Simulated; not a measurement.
# InH4− (triplet): inputs that go wrong

2 inputs are run for InH4− (triplet) as typed; the log has to tell whether the result can be used and what must change.

Method: the settings change from run to run; program: unnamed code, Gaussian basis.

23 further runs of the same task are left out: 2 for a known fault of the program, 1 that didn't finish, 20 set aside as unsound or not needed. Runs told in other sessions of the task aren't counted.

## (1) The system

The geometry is a PBE0/def2-TZVPD stationary point (not a proven minimum). No spin-orbit coupling is included. Elements past krypton take def2 core potentials.

5 atoms, charge -1, spin multiplicity 3.

Atoms are counted from 1 here; the program's logs count them from 0.

Bond lengths: In1–H2 1.786 Å, In1–H3 1.786 Å, In1–H4 1.786 Å, In1–H5 1.786 Å. Angles: H2–In1–H3 90.0°, H2–In1–H4 180.0°, H2–In1–H5 90.0°, H3–In1–H4 90.0°, H3–In1–H5 180.0°, H4–In1–H5 90.0°.

## (2) Input 1

File in.yaml:

```yaml
crystal:
  periodic: [false, false, false]
  atoms:
    - {symbol: In, position_ang: [0.000000, 0.000000, 0.000000]}
    - {symbol: H, position_ang: [1.263100, 0.000000, 1.263100]}
    - {symbol: H, position_ang: [-1.263100, 0.000000, 1.263100]}
    - {symbol: H, position_ang: [-1.263100, 0.000000, -1.263100]}
    - {symbol: H, position_ang: [1.263100, 0.000000, -1.263100]}
basis:
  gaussian: {orbitals: def2-SVPD}
total_charge: -1
magnetization: {spin_polarized: false, initial_magnetization: 2}
correlation: {active_space: {window: {electrons: 4, orbitals: 4}, places: [1, 2]}}
```

Run with:

```sh
> dft run in.yaml --threads 1 --pin off --events-out ev --progress --plain --max-ram 2393MiB
```

Output:

```text
Error: invalid value for `correlation.active_space`: name one of window, places and ras
```

Wall time 0.03 s (1 thread of Arm Neoverse V2, shared host).

**Diagnosis.** The run was refused. The active space is defined twice. Fix: keep one definition.

## (3) Input 2

File in.yaml:

```yaml
crystal:
  periodic: [false, false, false]
  atoms:
    - {symbol: In, position_ang: [0.000000, 0.000000, 0.000000]}
    - {symbol: H, position_ang: [1.263100, 0.000000, 1.263100]}
    - {symbol: H, position_ang: [-1.263100, 0.000000, 1.263100]}
    - {symbol: H, position_ang: [-1.263100, 0.000000, -1.263100]}
    - {symbol: H, position_ang: [1.263100, 0.000000, -1.263100]}
basis:
  gaussian: {orbitals: def2-SVP}
total_charge: -1
magnetization: {spin_polarized: false, initial_magnetization: 2}
hamiltonian: {xc: pbe}
correlation: {method: fic_mrcisd_q, electrons: outside_noble_gas, active_space: {window: {electrons: 4, orbitals: 4}}}
accuracy: high
scf: {lower_state_search: light}
```

Same command.

Output:

```text
Error: invalid value for `correlation.active_space`: it starts from restricted Hartree–Fock orbitals; set hamiltonian.xc: hf without magnetization.spin_polarized
```

Wall time 0.03 s (1 thread of Arm Neoverse V2, shared host).

What is wrong: The run was refused. An active space is asked on a functional's orbitals. Fix: start from Hartree-Fock.

## (4) Summary

| input | level | ended | cause | time |
| --- | --- | --- | --- | --- |
| 1 | CASSCF(4,4)/def2-SVPD | refused | the active space is defined twice | 0.03 s |
| 2 | MRCISD+Q(4,4)/def2-SVP | refused | an active space is asked on a functional's orbitals | 0.03 s |

2 refused.
